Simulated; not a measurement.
**Al₂Pt: a line through a two-coordinate scan**

How does the energy of Al2Pt (Fm-3m, No. 225; 9 atoms in the cell) vary with slide along a2, at slide along a1 = 0.000?

Program: an electronic-structure code. Level of theory: DFT PBEsol, scalar-relativistic, plane waves, PAW. These are calculated values, not measurements.

### 1 The system as given

The structure is cubic, space group Fm-3m (No. 225). The conventional cell has a = 5.897 Å, b = 5.897 Å, c = 5.897 Å, α = 90.00°, β = 90.00°, γ = 90.00°. Al (site symmetry -43m) has 4 Pt at 2.55 Å as nearest neighbours. Around Pt (site symmetry m-3m) lie 8 Al at 2.55 Å.

Structure file:

```xyz
3
Lattice="0.0000 2.9483 2.9483 2.9483 0.0000 2.9483 2.9483 2.9483 0.0000" Properties=species:S:1:pos:R:3 pbc="T T T"
Al    1.4741    1.4741    1.4741
Al    4.4224    4.4224    4.4224
Pt    0.0000    0.0000    0.0000
```

It is the result of an earlier relaxation at this level (volume 17.08 Å³/atom; gap on the mesh: none (metal)).

### 2 Plan of the line

Gamma surface: rigid slide across a plane, one fault a cell; the plane is (1 1 1) of the conventional cell, and the faces at the cut hold Al and Al.

First coordinate, slide along a1: 12 values from 0.000 to 0.917, periodic. Second coordinate, slide along a2: 12 values from 0.000 to 0.917, periodic.

Nothing else is relaxed (rigid halves, spacing across the cut fixed). Energies count from the perfect crystal. Points are written as (first, second).

The two vectors of the plane (Å): (2.948, -2.948, 0.000); (2.948, 0.000, -2.948).

### 3 Point (0/12, 1/12) of the map's two axes

Input file input.yaml:

```yaml
crystal:
  lattice:
    - [2.9482572969, -2.9482572969, 0.0]
    - [2.9482572969, 0.0, -2.9482572969]
    - [6.1422027018, 5.8965145937, 5.6508264856]
  atoms:
    - { symbol: Al, position: [0.6666666667, 0.6319430556, 0.4166833333] }
    - { symbol: Al, position: [1.0, -0.0069458333, 0.08335] }
    - { symbol: Al, position: [0.3333333333, 0.2708319444, 0.7500166667] }
    - { symbol: Al, position: [0.6666666667, 0.5902763889, 0.9166833333] }
    - { symbol: Al, position: [1.0, -0.0486125, 0.58335] }
    - { symbol: Al, position: [0.3333333333, 0.3124986111, 0.2500166667] }
    - { symbol: Pt, position: [0.3333333333, 0.2916652778, 0.5000166667] }
    - { symbol: Pt, position: [0.6666666667, 0.6527763889, 0.1666833333] }
    - { symbol: Pt, position: [1.0, -0.0694458333, 0.83335] }
basis:
  ecutwfc: 420
kpoints:
  mp_grid: { grid: [11, 11, 4] }
hamiltonian:
  xc: pbesol
scf:
  occupations: { method: gaussian, width: 0.15 }
output:
  forces: true
  stress: true
  eigenvalues: true
```

Launch:

```bash
$ dft run input.yaml --threads 2 --pin off --max-ram 4096MiB --backend cpu --events-out ev --progress --plain --runs-dir out
```

Further runs follow: the other points of the line.

What does the calculation give? Wanted: for each run, slide along a2; energy; slope; pressure; largest force on an atom.

The runs gave:

```
slide along a2  step  energy (mJ/m²)  slope (mJ/m² per unit fraction)  pressure (GPa)  largest force on an atom (eV/Å)
         0.000     –               0                                0            0.02                              0.0
         0.083     3              90                             2226           −0.01                              0.4
         0.167     4             388                             5034            0.05                              1.3
         0.250     5             929                             7795            0.43                              2.6
         0.333     6            1631                             8542            1.13                              4.2
         0.417     7            2252                             5745            1.84                              5.6
         0.500     8            2505                               25            2.13                              6.2
         0.583     –            2252                            −5745            1.84                              5.6
         0.667     –            1631                            −8542            1.13                              4.2
         0.750     –             929                            −7795            0.43                              2.6
         0.833     –             388                            −5034            0.05                              1.3
         0.917     –              90                            −2226           −0.01                              0.4
```

Energies count from the perfect crystal. Rows without a step come from runs not printed here or follow by symmetry. Slopes come from the forces and the stress, not from differences of energies.

**Reading.** The lowest point of the line is at 0.000, 0 mJ/m² from the zero. The highest point, at 0.500, lies 2505 mJ/m² above the lowest. This is one cut through a surface in two coordinates; it holds the map's lowest point. These runs have no spin-orbit coupling; with Pt it would split and shift bands.

Cost: 8 timed runs behind this (inputs of 3 to 9 atoms) took 2.9 s to 7 min of wall time each (median 16 s), on 2 threads of AMD EPYC 9R45 (Zen 5). For example: PBEsol cell relaxation (3 atoms), 2.9 s; PBEsol single point (6 runs, 9 atoms), 14 to 20 s each. This isn't a like-for-like benchmark. The hosts were shared with other jobs. The program was a development build.
